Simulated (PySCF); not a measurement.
# B2BrH5O2Si: core binding energies at several levels of theory, part 2 of 4

PySCF 2.14.0. Atoms count from 0.

### 5 Core holes by ΔSCF: PBE0, X2C

What the job is given:

```
{"job": {"kind": "xps", "xc": "PBE0"}, "charge": 0, "multiplicity": 1}
B      3.122847    -1.247420    -0.930469
O      1.852361    -0.975467    -1.250722
B      0.589059    -0.802636    -1.642342
Br     0.158781    -1.117648    -3.515316
O     -0.367381    -0.418715    -0.784116
Si    -2.025646    -0.163680    -0.964559
H      3.410418    -2.374838    -0.598669
H      3.934742    -0.352473    -0.981221
H     -2.528980     0.172405     0.393021
H     -2.260602     0.967436    -1.903499
H     -2.674947    -1.406048    -1.466704
```

Level: delta-SCF UKS PBE0, pcX-2 on the ionised atom, pcseg-1 elsewhere, spin-free X2C.

The program printed:

```text
ground state, core basis on atom 0 (B), 157 functions
  cycle   1  E = -3091.35198712  |g| = 7.67e-01
  cycle   2  E = -3091.19210098  |g| = 1.21e+00
  cycle   3  E = -3091.46111072  |g| = 8.52e-02
  cycle   4  E = -3091.46280114  |g| = 3.54e-02
  cycle   5  E = -3091.46316259  |g| = 6.68e-03
  cycle   6  E = -3091.46317502  |g| = 1.16e-03
  cycle   7  E = -3091.46317135  |g| = 7.25e-04
  cycle   8  E = -3091.46317578  |g| = 1.15e-04
  E(ground) = -3091.46649292 Eh
hole in B 1s of atom 0
  cycle   1  E = -3083.81764505  |g| = 1.15e+00
  cycle   2  E = -3082.22185675  |g| = 1.67e+00
  cycle   3  E = -3084.02091625  |g| = 5.44e-01
  cycle   4  E = -3084.19073985  |g| = 2.13e-01
  cycle   5  E = -3084.20340935  |g| = 1.91e-01
  cycle   6  E = -3084.21729286  |g| = 2.15e-02
  cycle   7  E = -3084.21756363  |g| = 1.62e-02
  cycle   8  E = -3084.21772989  |g| = 9.10e-03
  cycle   9  E = -3084.21785636  |g| = 4.11e-03
  cycle  10  E = -3084.21795109  |g| = 1.49e-03
  cycle  11  E = -3084.21796090  |g| = 5.28e-04
  cycle  12  E = -3084.21796222  |g| = 2.38e-04
  E(ion) = -3084.22123133 Eh   <S^2> = 0.8292   hole on atom = 1.000   binding energy = 197.154 eV
ground state, core basis on atom 1 (O), 157 functions
  cycle   1  E = -3091.49671233  |g| = 9.16e-02
  cycle   2  E = -3091.49649061  |g| = 4.65e-02
  cycle   3  E = -3091.49649231  |g| = 4.71e-02
  cycle   4  E = -3091.49686813  |g| = 1.85e-03
  cycle   5  E = -3091.49687283  |g| = 6.43e-04
  cycle   6  E = -3091.49687524  |g| = 1.02e-04
  E(ground) = -3091.50055665 Eh
hole in O 1s of atom 1
  cycle   1  E = -3070.87587273  |g| = 2.24e+00
  cycle   2  E = -3070.64582792  |g| = 2.04e+00
  cycle   3  E = -3071.65450104  |g| = 3.39e-01
  cycle   4  E = -3071.67820443  |g| = 2.17e-01
  cycle   5  E = -3071.70030439  |g| = 3.44e-02
  cycle   6  E = -3071.70059138  |g| = 1.73e-02
  cycle   7  E = -3071.70073313  |g| = 2.08e-03
  cycle   8  E = -3071.70073457  |g| = 5.75e-04
  cycle   9  E = -3071.70073551  |g| = 1.40e-04
  E(ion) = -3071.70430407 Eh   <S^2> = 0.7573   hole on atom = 1.000   binding energy = 538.683 eV
ground state, core basis on atom 2 (B), 157 functions
  cycle   1  E = -3091.46854121  |g| = 8.52e-02
  cycle   2  E = -3091.46717862  |g| = 1.14e-01
  cycle   3  E = -3091.46946999  |g| = 1.34e-02
  cycle   4  E = -3091.46949026  |g| = 7.24e-03
  cycle   5  E = -3091.46950432  |g| = 6.45e-04
  cycle   6  E = -3091.46950505  |g| = 2.11e-04
  E(ground) = -3091.47233151 Eh
hole in B 1s of atom 2
  cycle   1  E = -3083.75731134  |g| = 1.19e+00
  cycle   2  E = -3082.47764854  |g| = 1.87e+00
  cycle   3  E = -3084.09025970  |g| = 3.72e-01
  cycle   4  E = -3084.15575292  |g| = 1.90e-01
  cycle   5  E = -3084.16893466  |g| = 9.66e-02
  cycle   6  E = -3084.17243675  |g| = 1.75e-02
  cycle   7  E = -3084.17254436  |g| = 9.75e-03
  cycle   8  E = -3084.17259002  |g| = 2.23e-03
  cycle   9  E = -3084.17259686  |g| = 1.05e-03
  cycle  10  E = -3084.17259772  |g| = 4.59e-04
  E(ion) = -3084.17535940 Eh   <S^2> = 0.7722   hole on atom = 1.000   binding energy = 198.561 eV
ground state, core basis on atom 4 (O), 157 functions
  cycle   1  E = -3091.49943348  |g| = 9.37e-02
  cycle   2  E = -3091.49911152  |g| = 5.49e-02
  cycle   3  E = -3091.49923479  |g| = 4.92e-02
  cycle   4  E = -3091.49965204  |g| = 2.17e-03
  cycle   5  E = -3091.49965064  |g| = 6.92e-04
  cycle   6  E = -3091.49965303  |g| = 1.41e-04
  E(ground) = -3091.50247214 Eh
hole in O 1s of atom 4
  cycle   1  E = -3070.89728747  |g| = 2.24e+00
  cycle   2  E = -3070.58594388  |g| = 2.09e+00
  cycle   3  E = -3071.67687105  |g| = 3.54e-01
  cycle   4  E = -3071.70480858  |g| = 2.21e-01
  cycle   5  E = -3071.72852954  |g| = 3.51e-02
  cycle   6  E = -3071.72882975  |g| = 1.67e-02
  cycle   7  E = -3071.72896172  |g| = 2.31e-03
  cycle   8  E = -3071.72896379  |g| = 6.53e-04
  cycle   9  E = -3071.72896697  |g| = 1.91e-04
  E(ion) = -3071.73158513 Eh   <S^2> = 0.7577   hole on atom = 1.000   binding energy = 537.993 eV
ground state, core basis on atom 5 (Si), 168 functions
  cycle   1  E = -3091.53855464  |g| = 2.20e-01
  cycle   2  E = -3091.53734070  |g| = 1.12e-01
  cycle   3  E = -3091.53758535  |g| = 1.03e-01
  cycle   4  E = -3091.53952104  |g| = 8.62e-03
  cycle   5  E = -3091.53953439  |g| = 2.26e-03
  cycle   6  E = -3091.53953726  |g| = 3.09e-04
  E(ground) = -3091.54265981 Eh
hole in Si 1s of atom 5
  cycle   1  E = -3022.64424546  |g| = 4.38e+00
  cycle   2  E = -3021.55633512  |g| = 2.22e+00
  cycle   3  E = -3019.85519312  |g| = 1.85e+00
  cycle   4  E = -3023.62356640  |g| = 4.23e-01
  cycle   5  E = -3023.68144909  |g| = 2.70e-01
  cycle   6  E = -3023.70771762  |g| = 7.30e-02
  cycle   7  E = -3023.71008793  |g| = 1.67e-02
  cycle   8  E = -3023.71020944  |g| = 7.41e-03
  cycle   9  E = -3023.71022868  |g| = 1.50e-03
  cycle  10  E = -3023.71022919  |g| = 3.72e-04
  E(ion) = -3023.71339139 Eh   <S^2> = 0.7518   hole on atom = 1.000   binding energy = 1845.728 eV
hole in Si 2p of atom 5
  cycle   1  E = -3087.25630892  |g| = 1.22e+00
  cycle   2  E = -3086.84713699  |g| = 1.10e+00
  cycle   3  E = -3087.48593389  |g| = 3.67e-01
  cycle   4  E = -3087.56594068  |g| = 1.17e-01
  cycle   5  E = -3087.57157951  |g| = 7.60e-02
  cycle   6  E = -3087.57388133  |g| = 1.14e-02
  cycle   7  E = -3087.57392863  |g| = 7.04e-03
  cycle   8  E = -3087.57394899  |g| = 2.29e-03
  cycle   9  E = -3087.57395037  |g| = 5.86e-04
  cycle  10  E = -3087.57395110  |g| = 2.19e-04
  E(ion) = -3087.57709547 Eh   <S^2> = 0.7522   hole on atom = 1.002   binding energy = 107.909 eV
  2p3/2 = 107.651 eV   2p1/2 = 108.270 eV
```

Run time: 69 s. Hardware: 1 thread of Arm Neoverse V1, shared host; peak memory 0.74 GiB.

The holes in one table. −ε is the ground-state orbital energy:

```tsv
hole	stands for	environment	ΔSCF (eV; 2p as the shell's mean)	−ε (eV)	⟨S²⟩
B1s on B0	B0	boron bonded to O, 2 H	197.15	186.0	0.829
O1s on O1	O1	oxygen bonded to 2 B	538.68	524.3	0.757
B1s on B2	B2	boron bonded to Br, 2 O	198.56	187.8	0.772
O1s on O4	O4	oxygen bonded to B, Si	537.99	523.8	0.758
Si1s on Si5	Si5	silicon bonded to O, 3 H	1845.73	1807.7	0.752
Si2p on Si5	Si5	silicon bonded to O, 3 H	107.86	100.5	0.752
```

With the spin-orbit splitting: Si5 2p3/2 107.65, 2p1/2 108.27 eV. The table gives each 2p level as the mean over the whole 2p shell (two parts 2p3/2, one part 2p1/2), which differs a little from the single hole in the log.

### 6 Core holes by ΔSCF: PBE, X2C

Settings changed since step 5:

```diff
@@ -1,2 +1,2 @@
-{"job": {"kind": "xps", "xc": "PBE0"}, "charge": 0, "multiplicity": 1}
+{"job": {"kind": "xps", "xc": "PBE"}, "charge": 0, "multiplicity": 1}
 B      3.122847    -1.247420    -0.930469
```

Level: delta-SCF UKS PBE, pcX-2 on the ionised atom, pcseg-1 elsewhere, spin-free X2C.

The program printed:

```text
ground state, core basis on atom 0 (B), 157 functions
  cycle   1  E = -3091.19171813  |g| = 8.93e-01
  cycle   2  E = -3090.53493458  |g| = 2.02e+00
  cycle   3  E = -3091.33224674  |g| = 1.87e-01
  cycle   4  E = -3091.34027349  |g| = 9.32e-02
  cycle   5  E = -3091.34271282  |g| = 2.35e-02
  cycle   6  E = -3091.34282688  |g| = 1.18e-02
  cycle   7  E = -3091.34285406  |g| = 3.05e-03
  cycle   8  E = -3091.34285752  |g| = 3.71e-04
  E(ground) = -3091.34737630 Eh
hole in B 1s of atom 0
  cycle   1  E = -3083.71013871  |g| = 1.16e+00
  cycle   2  E = -3080.68197122  |g| = 2.37e+00
  cycle   3  E = -3083.89005649  |g| = 6.49e-01
  cycle   4  E = -3083.99761743  |g| = 5.50e-01
  cycle   5  E = -3083.78967399  |g| = 6.02e-01
  cycle   6  E = -3084.11102111  |g| = 1.16e-01
  cycle   7  E = -3084.10607407  |g| = 1.43e-01
  cycle   8  E = -3084.11734502  |g| = 6.60e-02
  cycle   9  E = -3084.12079204  |g| = 2.87e-02
  cycle  10  E = -3084.12156963  |g| = 5.48e-03
  cycle  11  E = -3084.12158825  |g| = 1.66e-03
  cycle  12  E = -3084.12159255  |g| = 1.49e-03
  cycle  13  E = -3084.12159352  |g| = 4.17e-04
  E(ion) = -3084.12606196 Eh   <S^2> = 0.9011   hole on atom = 1.000   binding energy = 196.502 eV
ground state, core basis on atom 1 (O), 157 functions
  cycle   1  E = -3091.37497936  |g| = 1.16e-01
  cycle   2  E = -3091.37377693  |g| = 9.06e-02
  cycle   3  E = -3091.37374999  |g| = 9.30e-02
  cycle   4  E = -3091.37525872  |g| = 6.46e-03
  cycle   5  E = -3091.37526827  |g| = 2.03e-03
  cycle   6  E = -3091.37527104  |g| = 4.79e-04
  E(ground) = -3091.38027412 Eh
hole in O 1s of atom 1
  cycle   1  E = -3070.76060779  |g| = 2.26e+00
  cycle   2  E = -3067.92032417  |g| = 2.78e+00
  cycle   3  E = -3068.95186842  |g| = 1.21e+00
  cycle   4  E = -3069.64353133  |g| = 1.14e+00
  cycle   5  E = -3071.52599965  |g| = 3.01e-01
  cycle   6  E = -3071.57319432  |g| = 1.63e-01
  cycle   7  E = -3071.58297961  |g| = 1.03e-01
  cycle   8  E = -3071.58849588  |g| = 2.39e-02
  cycle   9  E = -3071.58873429  |g| = 9.65e-03
  cycle  10  E = -3071.58878022  |g| = 4.46e-03
  cycle  11  E = -3071.58879405  |g| = 1.85e-03
  cycle  12  E = -3071.58879767  |g| = 4.27e-04
  E(ion) = -3071.59364188 Eh   <S^2> = 0.7560   hole on atom = 1.000   binding energy = 538.422 eV
ground state, core basis on atom 2 (B), 157 functions
  cycle   1  E = -3091.34721662  |g| = 9.98e-02
  cycle   2  E = -3091.34258280  |g| = 1.79e-01
  cycle   3  E = -3091.34834200  |g| = 2.59e-02
  cycle   4  E = -3091.34839485  |g| = 1.84e-02
  cycle   5  E = -3091.34847987  |g| = 1.75e-03
  cycle   6  E = -3091.34847883  |g| = 6.72e-04
  cycle   7  E = -3091.34847757  |g| = 9.11e-05
  E(ground) = -3091.35237329 Eh
hole in B 1s of atom 2
  cycle   1  E = -3083.65495458  |g| = 1.20e+00
  cycle   2  E = -3081.07871673  |g| = 2.39e+00
  cycle   3  E = -3083.92600222  |g| = 5.01e-01
  cycle   4  E = -3083.98345082  |g| = 4.63e-01
  cycle   5  E = -3084.06426353  |g| = 1.84e-01
  cycle   6  E = -3084.07834140  |g| = 4.42e-02
  cycle   7  E = -3084.07873689  |g| = 3.24e-02
  cycle   8  E = -3084.07913193  |g| = 7.72e-03
  cycle   9  E = -3084.07916696  |g| = 2.11e-03
  cycle  10  E = -3084.07917135  |g| = 3.07e-04
  E(ion) = -3084.08297536 Eh   <S^2> = 0.7708   hole on atom = 1.000   binding energy = 197.810 eV
ground state, core basis on atom 4 (O), 157 functions
  cycle   1  E = -3091.37808579  |g| = 1.18e-01
  cycle   2  E = -3091.37662977  |g| = 9.83e-02
  cycle   3  E = -3091.37686919  |g| = 9.33e-02
  cycle   4  E = -3091.37842880  |g| = 6.07e-03
  cycle   5  E = -3091.37843360  |g| = 2.37e-03
  cycle   6  E = -3091.37843990  |g| = 5.81e-04
  cycle   7  E = -3091.37843468  |g| = 1.52e-04
  E(ground) = -3091.38232783 Eh
hole in O 1s of atom 4
  cycle   1  E = -3070.78487433  |g| = 2.26e+00
  cycle   2  E = -3069.65666568  |g| = 2.59e+00
  cycle   3  E = -3071.42757007  |g| = 5.97e-01
  cycle   4  E = -3071.46531757  |g| = 5.34e-01
  cycle   5  E = -3071.61738304  |g| = 8.10e-02
  cycle   6  E = -3071.61860022  |g| = 5.26e-02
  cycle   7  E = -3071.61969442  |g| = 1.16e-02
  cycle   8  E = -3071.61976543  |g| = 1.98e-03
  cycle   9  E = -3071.61976550  |g| = 3.02e-04
  E(ion) = -3071.62341650 Eh   <S^2> = 0.7562   hole on atom = 1.000   binding energy = 537.667 eV
ground state, core basis on atom 5 (Si), 168 functions
  cycle   1  E = -3091.41851423  |g| = 2.78e-01
  cycle   2  E = -3091.41501829  |g| = 1.64e-01
  cycle   3  E = -3091.41182808  |g| = 2.04e-01
  cycle   4  E = -3091.41960602  |g| = 2.25e-02
  cycle   5  E = -3091.41968865  |g| = 7.35e-03
  cycle   6  E = -3091.41969728  |g| = 1.54e-03
  cycle   7  E = -3091.41969815  |g| = 4.39e-04
  E(ground) = -3091.42401872 Eh
hole in Si 1s of atom 5
  cycle   1  E = -3022.55819884  |g| = 4.41e+00
  cycle   2  E = -3020.23412122  |g| = 2.90e+00
  cycle   3  E = -3012.38859627  |g| = 3.36e+00
  cycle   4  E = -3023.38250799  |g| = 6.75e-01
  cycle   5  E = -3023.44017236  |g| = 6.77e-01
  cycle   6  E = -3023.61767712  |g| = 1.79e-01
  cycle   7  E = -3023.63322460  |g| = 4.85e-02
  cycle   8  E = -3023.63424223  |g| = 2.96e-02
  cycle   9  E = -3023.63465572  |g| = 8.27e-03
  cycle  10  E = -3023.63468473  |g| = 2.43e-03
  cycle  11  E = -3023.63469121  |g| = 7.59e-04
  cycle  12  E = -3023.63468945  |g| = 2.22e-04
  E(ion) = -3023.63905821 Eh   <S^2> = 0.7514   hole on atom = 1.000   binding energy = 1844.523 eV
hole in Si 2p of atom 5
  cycle   1  E = -3087.14565001  |g| = 1.23e+00
  cycle   2  E = -3085.25868113  |g| = 1.75e+00
  cycle   3  E = -3087.17781897  |g| = 6.77e-01
  cycle   4  E = -3087.42528192  |g| = 2.89e-01
  cycle   5  E = -3087.45433766  |g| = 1.86e-01
  cycle   6  E = -3087.46691103  |g| = 3.27e-02
  cycle   7  E = -3087.46724303  |g| = 2.42e-02
  cycle   8  E = -3087.46749819  |g| = 3.56e-03
  cycle   9  E = -3087.46750482  |g| = 9.88e-04
  cycle  10  E = -3087.46750415  |g| = 4.20e-04
  E(ion) = -3087.47185010 Eh   <S^2> = 0.7515   hole on atom = 1.002   binding energy = 107.544 eV
  2p3/2 = 107.273 eV   2p1/2 = 107.901 eV
```

It took 28 s on 1 thread of Arm Neoverse V1, shared host; peak memory 0.57 GiB.

The holes in one table. −ε is the ground-state orbital energy:

```tsv
hole	stands for	environment	ΔSCF (eV; 2p as the shell's mean)	−ε (eV)	⟨S²⟩
B1s on B0	B0	boron bonded to O, 2 H	196.50 (doubtful)	178.3	0.901
O1s on O1	O1	oxygen bonded to 2 B	538.42	511.9	0.756
B1s on B2	B2	boron bonded to Br, 2 O	197.81	180.0	0.771
O1s on O4	O4	oxygen bonded to B, Si	537.67	511.4	0.756
Si1s on Si5	Si5	silicon bonded to O, 3 H	1844.52	1784.5	0.751
Si2p on Si5	Si5	silicon bonded to O, 3 H	107.48	95.0	0.751
```

Doubtful: the ion did not converge, its hole moved, or its ⟨S²⟩ is well above 0.75.

With the spin-orbit splitting: Si5 2p3/2 107.27, 2p1/2 107.90 eV. The table gives each 2p level as the mean over the whole 2p shell (two parts 2p3/2, one part 2p1/2), which differs a little from the single hole in the log.

### 7 X-ray photoelectron lines: HF, X2C

Settings changed since step 6:

```diff
@@ -1,2 +1,2 @@
-{"job": {"kind": "xps", "xc": "PBE"}, "charge": 0, "multiplicity": 1}
+{"job": {"kind": "xps", "xc": "HF"}, "charge": 0, "multiplicity": 1}
 B      3.122847    -1.247420    -0.930469
```

Level: delta-SCF UKS HF, pcX-2 on the ionised atom, pcseg-1 elsewhere, spin-free X2C.

The program printed:

```text
ground state, core basis on atom 0 (B), 157 functions
  cycle   1  E = -3088.52936083  |g| = 6.54e-01
  cycle   2  E = -3088.62162496  |g| = 3.32e-01
  cycle   3  E = -3088.64283876  |g| = 6.96e-02
  cycle   4  E = -3088.64426274  |g| = 1.53e-02
  cycle   5  E = -3088.64434380  |g| = 3.79e-03
  cycle   6  E = -3088.64434947  |g| = 1.15e-03
  cycle   7  E = -3088.64435016  |g| = 4.55e-04
  E(ground) = -3088.64435016 Eh
hole in B 1s of atom 0
  cycle   1  E = -3080.98942604  |g| = 1.14e+00
  cycle   2  E = -3081.28903770  |g| = 4.22e-01
  cycle   3  E = -3081.36095980  |g| = 1.37e-01
  cycle   4  E = -3081.36851802  |g| = 4.27e-02
  cycle   5  E = -3081.36957572  |g| = 1.47e-02
  cycle   6  E = -3081.37000320  |g| = 9.81e-03
  cycle   7  E = -3081.37030656  |g| = 6.91e-03
  cycle   8  E = -3081.37050625  |g| = 5.31e-03
  cycle   9  E = -3081.37065588  |g| = 4.15e-03
  cycle  10  E = -3081.37079174  |g| = 2.82e-03
  cycle  11  E = -3081.37087072  |g| = 1.17e-03
  cycle  12  E = -3081.37087835  |g| = 4.57e-04
  E(ion) = -3081.37087835 Eh   <S^2> = 0.8336   hole on atom = 1.000   binding energy = 197.921 eV
ground state, core basis on atom 1 (O), 157 functions
  cycle   1  E = -3088.68193685  |g| = 3.70e-02
  cycle   2  E = -3088.68206906  |g| = 7.70e-03
  cycle   3  E = -3088.68207863  |g| = 4.77e-03
  cycle   4  E = -3088.68208233  |g| = 4.64e-04
  E(ground) = -3088.68208233 Eh
hole in O 1s of atom 1
  cycle   1  E = -3068.07477078  |g| = 2.21e+00
  cycle   2  E = -3068.61883553  |g| = 1.12e+00
  cycle   3  E = -3068.88525674  |g| = 9.96e-02
  cycle   4  E = -3068.88817908  |g| = 2.49e-02
  cycle   5  E = -3068.88849295  |g| = 1.34e-02
  cycle   6  E = -3068.88862688  |g| = 4.34e-03
  cycle   7  E = -3068.88864407  |g| = 1.20e-03
  cycle   8  E = -3068.88864532  |g| = 3.93e-04
  E(ion) = -3068.88864532 Eh   <S^2> = 0.7656   hole on atom = 1.000   binding energy = 538.607 eV
ground state, core basis on atom 2 (B), 157 functions
  cycle   1  E = -3088.65118504  |g| = 5.31e-02
  cycle   2  E = -3088.65151605  |g| = 3.09e-02
  cycle   3  E = -3088.65167695  |g| = 3.60e-03
  cycle   4  E = -3088.65167990  |g| = 7.52e-04
  cycle   5  E = -3088.65168005  |g| = 2.54e-04
  E(ground) = -3088.65168005 Eh
hole in B 1s of atom 2
  cycle   1  E = -3080.91777150  |g| = 1.16e+00
  cycle   2  E = -3081.12053614  |g| = 6.57e-01
  cycle   3  E = -3081.29822648  |g| = 1.64e-01
  cycle   4  E = -3081.31127263  |g| = 2.70e-02
  cycle   5  E = -3081.31206280  |g| = 1.58e-02
  cycle   6  E = -3081.31244701  |g| = 9.43e-03
  cycle   7  E = -3081.31270155  |g| = 5.12e-03
  cycle   8  E = -3081.31280070  |g| = 2.60e-03
  cycle   9  E = -3081.31282667  |g| = 1.39e-03
  cycle  10  E = -3081.31283164  |g| = 5.96e-04
  cycle  11  E = -3081.31283268  |g| = 2.91e-04
  E(ion) = -3081.31283268 Eh   <S^2> = 0.7926   hole on atom = 1.000   binding energy = 199.700 eV
ground state, core basis on atom 4 (O), 157 functions
  cycle   1  E = -3088.68394414  |g| = 3.92e-02
  cycle   2  E = -3088.68409894  |g| = 1.03e-02
  cycle   3  E = -3088.68411363  |g| = 5.78e-03
  cycle   4  E = -3088.68411912  |g| = 4.38e-04
  E(ground) = -3088.68411912 Eh
hole in O 1s of atom 4
  cycle   1  E = -3068.08831121  |g| = 2.21e+00
  cycle   2  E = -3068.62138192  |g| = 1.15e+00
  cycle   3  E = -3068.90639422  |g| = 1.02e-01
  cycle   4  E = -3068.90939734  |g| = 2.38e-02
  cycle   5  E = -3068.90970977  |g| = 1.35e-02
  cycle   6  E = -3068.90985220  |g| = 4.56e-03
  cycle   7  E = -3068.90987338  |g| = 1.12e-03
  cycle   8  E = -3068.90987454  |g| = 3.76e-04
  E(ion) = -3068.90987454 Eh   <S^2> = 0.7667   hole on atom = 1.000   binding energy = 538.085 eV
ground state, core basis on atom 5 (Si), 168 functions
  cycle   1  E = -3088.72174157  |g| = 8.63e-02
  cycle   2  E = -3088.72216002  |g| = 3.33e-02
  cycle   3  E = -3088.72232796  |g| = 1.14e-02
  cycle   4  E = -3088.72235236  |g| = 9.05e-04
  cycle   5  E = -3088.72235271  |g| = 3.58e-04
  E(ground) = -3088.72235271 Eh
hole in Si 1s of atom 5
  cycle   1  E = -3019.73968017  |g| = 4.31e+00
  cycle   2  E = -3020.68726918  |g| = 9.86e-01
  cycle   3  E = -3020.77296692  |g| = 8.49e-02
  cycle   4  E = -3020.77460902  |g| = 3.23e-02
  cycle   5  E = -3020.77500911  |g| = 7.30e-03
  cycle   6  E = -3020.77505201  |g| = 2.94e-03
  cycle   7  E = -3020.77506649  |g| = 1.55e-03
  cycle   8  E = -3020.77507241  |g| = 7.45e-04
  cycle   9  E = -3020.77507347  |g| = 3.37e-04
  E(ion) = -3020.77507347 Eh   <S^2> = 0.7543   hole on atom = 1.000   binding energy = 1848.940 eV
hole in Si 2p of atom 5
  cycle   1  E = -3084.45479906  |g| = 1.20e+00
  cycle   2  E = -3084.73890815  |g| = 3.74e-01
  cycle   3  E = -3084.76141424  |g| = 3.43e-02
  cycle   4  E = -3084.76188088  |g| = 1.79e-02
  cycle   5  E = -3084.76204428  |g| = 6.42e-03
  cycle   6  E = -3084.76209679  |g| = 3.29e-03
  cycle   7  E = -3084.76211853  |g| = 1.38e-03
  cycle   8  E = -3084.76212273  |g| = 5.80e-04
  cycle   9  E = -3084.76212318  |g| = 2.61e-04
  E(ion) = -3084.76212318 Eh   <S^2> = 0.7570   hole on atom = 1.002   binding energy = 107.763 eV
  2p3/2 = 107.550 eV   2p1/2 = 108.144 eV
```

It took 47 s on 1 thread of Arm Neoverse V1, shared host; peak memory 0.57 GiB.

Binding energies by hole, beside the orbital energy of the ground state; the difference holds orbital relaxation and, for a density functional, its self-interaction error:

```tsv
hole	stands for	environment	ΔSCF (eV; 2p as the shell's mean)	−ε (eV)	⟨S²⟩
B1s on B0	B0	boron bonded to O, 2 H	197.92	208.3	0.834
O1s on O1	O1	oxygen bonded to 2 B	538.61	560.7	0.766
B1s on B2	B2	boron bonded to Br, 2 O	199.70	210.4	0.793
O1s on O4	O4	oxygen bonded to B, Si	538.08	560.4	0.767
Si1s on Si5	Si5	silicon bonded to O, 3 H	1848.94	1877.1	0.754
Si2p on Si5	Si5	silicon bonded to O, 3 H	107.75	116.1	0.757
```

With the spin-orbit splitting: Si5 2p3/2 107.55, 2p1/2 108.14 eV. The table gives each 2p level as the mean over the whole 2p shell (two parts 2p3/2, one part 2p1/2), which differs a little from the single hole in the log.

(Part 2 of 4 ends here.)
